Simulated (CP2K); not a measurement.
# PM3 run of CHAlClN (SMILES N#[C][AlH][Cl])

What is the energy change on altering one bond length of CHAlClN at PM3? 

The results are computed with CP2K 2026.2.

4 further runs of the same task are left out: 4 set aside as unsound or not needed.

## (1) The molecule

CHAlClN has 5 atoms, charge 0, and is taken as a singlet. As SMILES, `N#[C][AlH][Cl]`. The shape comes from GFN2-xTB, which is rough for such elements, and wasn't checked as a minimum.

Bond lengths: N1–C2 1.152 Å, C2–Al3 1.974 Å, Al3–Cl4 2.011 Å, Al3–H5 1.528 Å. Angles: N1–C2–Al3 179.1°, C2–Al3–Cl4 121.5°, C2–Al3–H5 114.4°, Cl4–Al3–H5 124.1°.

## (2) Energy and gradient at PM3

The input, molecule.xyz:

```xyz
5

N      1.502400    -1.354420     1.371020
C      0.804270    -0.697680     0.732070
Al    -0.367410     0.442540    -0.374330
Cl    -2.085480    -0.257870    -1.150990
H      0.146220     1.867430    -0.577770
```

The input, mol.inp:

```
&global
    project mol
    run_type ENERGY_FORCE
    print_level MEDIUM
&end

&force_eval
    method Quickstep
    &dft
        &qs
            method PM3
            eps_default 1.0E-10
            &se
                &coulomb
                    cutoff [angstrom] 50
                    rc_range [angstrom] 0
                &end
                &exchange
                    cutoff [angstrom] 50
                    rc_range [angstrom] 0
                &end
            &end
        &end
        # cluster boundary conditions
        &poisson
            periodic NONE
            poisson_solver ANALYTIC
        &end
        # self-consistent field
        &scf
            scf_guess ATOMIC
            eps_scf 1.0E-07
            max_scf 100
            added_mos 2
            &diagonalization
                algorithm STANDARD
            &end
            &mixing
                method DIRECT_P_MIXING
                alpha 0.4
            &end
        &end
        &print
            &moments
                periodic F
                reference COM
                max_moment 1
            &end
            &mo ON
                energies T
                occupation_numbers T
                ndigits 6
                &each
                    qs_scf 0
                &end
                add_last NUMERIC
            &end
            &hirshfeld OFF
            &end
        &end
    &end
    # structure
    &subsys
        &cell
            abc 15.6 15.2 14.5
            periodic NONE
        &end
        &topology
            coord_file_name molecule.xyz
            coord_file_format XYZ
            &center_coordinates
            &end
        &end
    &end
    # extra output
    &print
        &forces ON
        &end
    &end
&end
```

On the command line:

```bash
$ OMP_NUM_THREADS=1 cp2k.psmp -i mol.inp -o mol.out
```

Output (excerpt; [...] marks lines left out):

```text
CP2K| version string:                                       CP2K version 2026.2
[...]
 GLOBAL| Method name                                                        CP2K
[...]
 GLOBAL| Run type                                                   ENERGY_FORCE
[...]
                             - Atoms:                                          5
[...]
                             - Spherical basis functions:                     17
[...]
 Number of electrons:                                                         20
[...]
     1 P_Mix/Diag. 0.40E+00    0.0     0.67258599       -20.6201947886 -2.06E+01
[...]
    25 DIIS/Diag.  0.79E-07    0.0     0.00000006       -24.3295916019 -5.68E-14
  *** SCF run converged in    25 steps ***
  Core-core repulsion energy [eV]:                            732.86365558229500
  Core Hamiltonian energy [eV]:                             -1015.50155868101751
  Two-electron integral energy [eV]:                         -758.80790610517261
  Electronic energy [eV]:                                   -1394.90551173360382
  Total energy [eV]:                                         -662.04185615130871
  Atomic reference energy [eV]:                               663.25085311240616
  Heat of formation [kcal/mol]:                                27.88013445894439
[...]
 SE_DIPOLE| Moment [Debye]          1.40956970      -2.26306148       1.63505233
 SE_DIPOLE| Derivative [a.u.]       0.00000000       0.00000000       0.00000000
 ENERGY| Total FORCE_EVAL ( QS ) energy [hartree]            -24.329591601854421
 FORCES| Atomic forces [hartree/bohr]
 FORCES|   Atom     x               y               z               |f|
 FORCES|      1  1.18813176E-02 -1.08060817E-02  1.09539986E-02   1.94403497E-02
 FORCES|      2 -3.36065080E-02  3.06731388E-02 -3.11348122E-02   5.51327068E-02
 FORCES|      3  1.19971698E-02 -2.82419525E-02  1.73606143E-02   3.52552250E-02
 FORCES|      4  1.03335073E-02  5.00390675E-03  4.39039263E-03   1.22921114E-02
 FORCES|      5 -6.05486717E-04  3.37098857E-03 -1.57019337E-03   3.76771619E-03
 FORCES| Sum     2.49800181E-16 -2.49800181E-16  1.80411242E-16
 FORCES| Total atomic force                                       3.96671749E-16
[...]
```

It took 0.28 s on 1 thread of Arm Neoverse V1, shared host.

## (3) The distorted shape at the same level

The input, molecule.xyz:

```xyz
5

N      2.103702    -1.109286     1.642841
C      1.405572    -0.452546     1.003891
Al     0.233892     0.687674    -0.102509
Cl    -2.085480    -0.257870    -1.150990
H      0.747522     2.112564    -0.305949
```

The input, run.inp:

```
&GLOBAL
  PROJECT_NAME run
  RUN_TYPE ENERGY_FORCE
  PRINT_LEVEL MEDIUM
&END GLOBAL

&FORCE_EVAL
  METHOD Quickstep
  &DFT
    CHARGE 0
    MULTIPLICITY 1
    # Quickstep
    &QS
      METHOD PM3
      EPS_DEFAULT 1.0E-10
      &SE
        &COULOMB
          CUTOFF [angstrom] 50
          RC_RANGE [angstrom] 0
        &END COULOMB
        &EXCHANGE
          CUTOFF [angstrom] 50
          RC_RANGE [angstrom] 0
        &END EXCHANGE
      &END SE
    &END QS
    # cluster boundary conditions
    &POISSON
      PERIODIC NONE
      POISSON_SOLVER ANALYTIC
    &END POISSON
    # self-consistent field
    &SCF
      SCF_GUESS ATOMIC
      EPS_SCF 1.0E-07
      MAX_SCF 100
      ADDED_MOS 2
      &DIAGONALIZATION
        ALGORITHM STANDARD
      &END DIAGONALIZATION
      &MIXING
        METHOD DIRECT_P_MIXING
        ALPHA 0.4
      &END MIXING
    &END SCF
    # extra output
    &PRINT
      &MOMENTS
        PERIODIC F
        REFERENCE COM
        MAX_MOMENT 1
      &END MOMENTS
      &MO ON
        ENERGIES T
        OCCUPATION_NUMBERS T
        NDIGITS 6
        &EACH
          QS_SCF 0
        &END EACH
        ADD_LAST NUMERIC
      &END MO
      &HIRSHFELD OFF
      &END HIRSHFELD
    &END PRINT
  &END DFT
  # atoms, cell and kinds
  &SUBSYS
    &CELL
      ABC [angstrom] 16.2 15.2 14.8
      PERIODIC NONE
    &END CELL
    &TOPOLOGY
      COORD_FILE_NAME molecule.xyz
      COORD_FILE_FORMAT XYZ
      &CENTER_COORDINATES
      &END CENTER_COORDINATES
    &END TOPOLOGY
  &END SUBSYS
  # extra output
  &PRINT
    &FORCES ON
    &END FORCES
  &END PRINT
&END FORCE_EVAL
```

On the command line:

```bash
$ OMP_NUM_THREADS=1 cp2k.psmp -i run.inp > run.out 2>&1
```

Output (excerpt; [...] marks lines left out):

```text
CP2K| version string:                                       CP2K version 2026.2
[...]
 GLOBAL| Method name                                                        CP2K
[...]
 GLOBAL| Run type                                                   ENERGY_FORCE
[...]
                             - Atoms:                                          5
[...]
                             - Spherical basis functions:                     17
[...]
 Number of electrons:                                                         20
[...]
     1 P_Mix/Diag. 0.40E+00    0.0     0.67995417       -20.7132713702 -2.07E+01
[...]
    33 DIIS/Diag.  0.78E-07    0.0     0.00000010       -24.2657713850 -5.68E-14
  *** SCF run converged in    33 steps ***
  Core-core repulsion energy [eV]:                            677.19069749017808
  Core Hamiltonian energy [eV]:                             -1015.71105587449995
  Two-electron integral energy [eV]:                         -643.56972269891844
  Electronic energy [eV]:                                   -1337.49591722395917
  Total energy [eV]:                                         -660.30521973378109
  Atomic reference energy [eV]:                               663.25085311240616
  Heat of formation [kcal/mol]:                                67.92792480493785
[...]
 SE_DIPOLE| Moment [Debye]         -0.77372600      -2.83916489       0.53702419
 SE_DIPOLE| Derivative [a.u.]       0.00000000       0.00000000       0.00000000
 ENERGY| Total FORCE_EVAL ( QS ) energy [hartree]            -24.265771385040701
 FORCES| Atomic forces [hartree/bohr]
 FORCES|   Atom     x               y               z               |f|
 FORCES|      1  1.20323319E-02 -1.01013339E-02  1.07994260E-02   1.90641433E-02
 FORCES|      2 -3.97602998E-02  3.04282357E-02 -3.47288028E-02   6.09331495E-02
 FORCES|      3 -5.69788925E-02 -5.83580734E-02 -1.31099079E-02   8.26082841E-02
 FORCES|      4  8.93220771E-02  3.65755971E-02  4.03212153E-02   1.04604054E-01
 FORCES|      5 -4.61521665E-03  1.45557441E-03 -3.28193059E-03   5.84722071E-03
 FORCES| Sum     1.38777878E-16  1.66533454E-16  1.94289029E-16
 FORCES| Total atomic force                                       2.91102933E-16
[...]
```

It took 0.28 s on 1 thread of Arm Neoverse V1, shared host.

## (4) Outcome

At PM3:

```
                                                           quantity          value
                                          first shape: total energy   -24.32959 Eh
                                         first shape: dipole moment         3.13 D
                                           first shape: HOMO energy      -11.16 eV
                                           first shape: LUMO energy       -3.09 eV
                                         first shape: HOMO–LUMO gap        8.07 eV
             first shape: heat of formation at this unrelaxed shape  27.9 kcal/mol
                              first shape: largest force on an atom     2.835 eV/Å
                                      distorted shape: total energy   -24.26577 Eh
                                     distorted shape: dipole moment         2.99 D
                                       distorted shape: HOMO energy      -10.55 eV
                                       distorted shape: LUMO energy       -3.37 eV
                                     distorted shape: HOMO–LUMO gap        7.19 eV
         distorted shape: heat of formation at this unrelaxed shape  67.9 kcal/mol
                          distorted shape: largest force on an atom     5.379 eV/Å
energy change with the Al3–Cl4 bond stretched from 2.011 to 2.715 Å       1.737 eV
```

What this shows: With the Al3–Cl4 bond stretched from 2.011 to 2.715 Å the energy rises by 1.74 eV (168 kJ/mol). The first shape isn't relaxed at this level, so the change isn't measured from a minimum. The largest force (first shape) is 2.84 eV/Å: the shape isn't a stationary point for this species at this level.
